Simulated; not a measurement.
# BaCu2S2: the cost of one run

Method: reference: DFT, PBEsol, plane waves, PAW.

1 further run of the same task is left out (for a known fault of the program).

### 1 The system as given

It takes space group I4/mmm (No. 139, tetragonal). Conventional cell: a = 3.888 Å, b = 3.888 Å, c = 12.641 Å, α = 90.00°, β = 90.00°, γ = 90.00°. Around Ba (site symmetry 4/mmm) lie 8 S at 3.27 Å and 8 Cu at 3.71 Å. Cu (site symmetry -4m2) has 4 S at 2.39 Å as nearest neighbours. Around S (site symmetry 4mm) lie 4 Cu at 2.39 Å and 4 Ba at 3.27 Å.

Coordinates:

```cif
data_structure
_symmetry_space_group_name_H-M 'I4/mmm'
_symmetry_Int_Tables_number 139
_cell_length_a 3.8882
_cell_length_b 3.8882
_cell_length_c 12.6410
_cell_angle_alpha 90.000
_cell_angle_beta 90.000
_cell_angle_gamma 90.000
_cell_volume 191.11
loop_
_atom_site_label
_atom_site_type_symbol
_atom_site_symmetry_multiplicity
_atom_site_Wyckoff_symbol
_atom_site_fract_x
_atom_site_fract_y
_atom_site_fract_z
_atom_site_occupancy
Ba1 Ba 2 a 0.00000 0.00000 0.00000 1
Cu1 Cu 4 d 0.00000 0.50000 0.25000 1
S1 S 4 e 0.50000 0.50000 0.14016 1
```

### 2 Baseline

File input.yaml:

```yaml
crystal:
  lattice:
    - [-1.9440955523, 1.9440955523, 6.3205114256]
    - [1.9440955523, -1.9440955523, 6.3205114256]
    - [1.9440955523, 1.9440955523, -6.3205114256]
  atoms:
    - { symbol: Ba, position: [0.0, 0.0, 0.0] }
    - { symbol: Cu, position: [0.75, 0.25, 0.5] }
    - { symbol: Cu, position: [0.25, 0.75, 0.5] }
    - { symbol: S, position: [0.6401573306, 0.6401573306, 0.0] }
    - { symbol: S, position: [0.3598426694, 0.3598426694, 0.0] }
kpoints:
  mp_grid: { grid: [6, 6, 6] }
hamiltonian:
  xc: pbesol
scf:
  occupations: { method: fixed }
  n_extra_bands: 5
output:
  forces: true
  stress: true
  eigenvalues: true
```

The run is started by

```
$ dft run input.yaml --threads 4 --pin off --max-ram 4608MiB --backend cpu --events-out ev --progress --plain --runs-dir out
```

Q: Estimate wall time and peak memory on 4 threads of Arm Neoverse N1, shared host.

About 4.5 s, with a peak of 0.46 GiB.
